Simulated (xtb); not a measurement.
**GFN2-xTB (ddCOSMO ethanol) run of C2H6GeS (SMILES C1[CH2][GeH2][S]1)**

Aim: a geometry optimisation of C2H6GeS. 

The results are computed with xtb 6.7.1.

3 further runs of the same task are left out: 3 set aside as unsound or not needed.

## Step 1: Starting point

C2H6GeS has 10 atoms, charge 0, and is taken as a singlet. As SMILES, `C1[CH2][GeH2][S]1`. The shape comes from GFN2-xTB, which is rough for such elements, and wasn't checked as a minimum. The run starts from this shape.

Bond lengths: C1–C2 1.535 Å, C2–Ge3 1.990 Å, C1–S4 1.850 Å, Ge3–S4 2.216 Å, C1–H5 1.088 Å, C1–H6 1.088 Å, C2–H7 1.090 Å, C2–H8 1.090 Å, Ge3–H9 1.518 Å, Ge3–H10 1.517 Å. Some angles: C1–C2–Ge3 95.8°, C2–C1–S4 104.7°, C2–Ge3–S4 79.2°, C1–S4–Ge3 80.2°, C1–C2–H7 111.8°, C1–C2–H8 111.7°, Ge3–C2–H7 114.7°, Ge3–C2–H8 114.5°, C2–C1–H5 113.3°, C2–C1–H6 113.3°.

## Step 2: A structure relaxation at GFN2-xTB (ddCOSMO ethanol)

Contents of coord:

```
$coord angs
    -1.0083200     0.7283000    -0.2511000  C
     0.4078800     0.3271600    -0.6853300  C
     0.7052700    -0.9854400     0.7807500  Ge
    -1.3453900    -0.2924900     1.2542200  S
    -1.7683300     0.4990700    -0.9947200  H
    -1.0931600     1.7772300     0.0234100  H
     1.0888200     1.1776400    -0.6810600  H
     0.4164800    -0.1032500    -1.6865700  H
     0.8346900    -2.4531300     0.4157900  H
     1.7620500    -0.6750900     1.8246100  H
$end
```

The run is started by

```console
$ xtb coord -o tight --gfn 2 --cma --cosmo ethanol > run.log
```

The program printed:

```text
* xtb version 6.7.1
[...]
      * Solvation model:               COSMO
        Solvent                        ethanol
[...]
        Solvent mass                       4.6070E+01 g/mol
[...]
          :  # basis functions                  34          :
[...]
          :  # electrons                        24          :
[...]
          :  Hamiltonian                  GFN2-xTB          :
[...]
          :  net charge                          0          :
          :  unpaired electrons                  0          :
[...]
   *** convergence criteria satisfied after 13 iterations ***
[...]
   *** GEOMETRY OPTIMIZATION CONVERGED AFTER 7 ITERATIONS ***
[...]
   *** convergence criteria satisfied after 3 iterations ***
[...]
         ::                     SUMMARY                     ::
         :::::::::::::::::::::::::::::::::::::::::::::::::::::
         :: total energy             -12.524260449287 Eh    ::
         :: total w/o Gsasa/hb       -12.508903453906 Eh    ::
         :: gradient norm              0.000028951220 Eh/a0 ::
         :: HOMO-LUMO gap              4.140570991870 eV    ::
         ::.................................................::
         :: SCC energy               -12.632213798720 Eh    ::
         :: -> isotropic ES            0.007002950618 Eh    ::
         :: -> anisotropic ES          0.000276770981 Eh    ::
         :: -> anisotropic XC          0.007657710686 Eh    ::
         :: -> dispersion             -0.006250520654 Eh    ::
         :: -> Gsolv                  -0.020105987331 Eh    ::
         ::    -> Gelec               -0.004748991950 Eh    ::
         ::    -> Gsasa               -0.015356995381 Eh    ::
         ::    -> Ghb                  0.000000000000 Eh    ::
         ::    -> Gshift               0.000000000000 Eh    ::
[...]
        12        2.0000           -0.3713850             -10.1059 (HOMO)
        13                         -0.2192218              -5.9653 (LUMO)
[...]
     #   Z          covCN         q      C6AA      α(0)
     1   6 C        3.977     0.009    20.356     6.410
     2   6 C        3.771    -0.095    22.337     6.735
     3  32 Ge       3.826     0.193   167.678    23.239
     4  16 S        1.916    -0.358   156.740    21.072
     5   1 H        0.925     0.040     2.448     2.447
     6   1 H        0.925     0.040     2.448     2.447
     7   1 H        0.925     0.061     2.187     2.313
     8   1 H        0.925     0.061     2.186     2.312
     9   1 H        0.935     0.024     2.665     2.553
    10   1 H        0.935     0.024     2.664     2.552
[...]
     #   Z sym  total        # sym  WBO       # sym  WBO       # sym  WBO
 ---------------------------------------------------------------------------
     1   6 C    3.977 --     2 C    1.014     4 S    0.987     6 H    0.985
                             5 H    0.985
     2   6 C    3.990 --     1 C    1.014     7 H    0.961     8 H    0.961
                             3 Ge   0.883
     3  32 Ge   3.502 --     4 S    0.956     2 C    0.883     9 H    0.806
                            10 H    0.806
     4  16 S    2.115 --     1 C    0.987     3 Ge   0.956
     5   1 H    0.998 --     1 C    0.985
     6   1 H    0.998 --     1 C    0.985
     7   1 H    0.996 --     2 C    0.961
     8   1 H    0.996 --     2 C    0.961
     9   1 H    0.999 --     3 Ge   0.806
    10   1 H    0.999 --     3 Ge   0.806
[...]
molecular dipole:
                 x           y           z       tot (Debye)
 q only:       -0.537      -1.240      -0.000
   full:       -0.926      -1.116      -0.001       3.686
molecular quadrupole (traceless):
[...]
          | TOTAL ENERGY              -12.524260449287 Eh   |
          | GRADIENT NORM               0.000028951220 Eh/α |
          | HOMO-LUMO GAP               4.140570991870 eV   |
           -------------------------------------------------
[...]
```

Standard error:

```text
normal termination of xtb
```

Run time: 0.75 s. Hardware: 1 thread of Intel Xeon Platinum 8259CL at 2.50GHz (Skylake/Cascade Lake), shared host.

The path in brief:

| step | energy from the first frame kept (eV) |
| --- | --- |
| 0 | 0.0000 |
| 1 | -0.0044 |
| 2 | -0.0072 |
| 3 | -0.0072 |
| 4 | -0.0073 |
| 5 | -0.0073 |
| 6 | -0.0073 |

After the run. Bond lengths: C1–C2 1.534 Å, C2–Ge3 1.992 Å, C1–S4 1.853 Å, Ge3–S4 2.238 Å, C1–H5 1.087 Å, C1–H6 1.087 Å, C2–H7 1.089 Å, C2–H8 1.089 Å, Ge3–H9 1.513 Å, Ge3–H10 1.513 Å. Some angles: C1–C2–Ge3 96.2°, C2–C1–S4 105.1°, C2–Ge3–S4 78.9°, C1–S4–Ge3 79.8°, C1–C2–H7 111.7°, C1–C2–H8 111.7°, Ge3–C2–H7 114.3°, Ge3–C2–H8 114.2°, C2–C1–H5 113.5°, C2–C1–H6 113.4°.

## Step 3: Outcome

At GFN2-xTB (ddCOSMO ethanol):

| quantity | value |
| --- | --- |
| total energy at the end | -12.52426 Eh |
| dipole moment | 3.69 D |
| HOMO energy | -10.11 eV |
| LUMO energy | -5.97 eV |
| HOMO–LUMO gap | 4.14 eV |
| dispersion energy | -16.41 kJ/mol |
| solvent term in the energy | -52.8 kJ/mol |
| mean polarisability (D4 model) | 72.1 bohr³ |

**Reading.** At the final geometry: Bond lengths: C1–C2 1.534 Å, C2–Ge3 1.992 Å, C1–S4 1.853 Å, Ge3–S4 2.238 Å, C1–H5 1.087 Å, C1–H6 1.087 Å, C2–H7 1.089 Å, C2–H8 1.089 Å, Ge3–H9 1.513 Å, Ge3–H10 1.513 Å. Some angles: C1–C2–Ge3 96.2°, C2–C1–S4 105.1°, C2–Ge3–S4 78.9°, C1–S4–Ge3 79.8°, C1–C2–H7 111.7°, C1–C2–H8 111.7°, Ge3–C2–H7 114.3°, Ge3–C2–H8 114.2°, C2–C1–H5 113.5°, C2–C1–H6 113.4°. The optimisation took 7 steps and changed the energy by -0.007 eV. Mulliken charges run from -0.36 on S4 to +0.19 on Ge3.
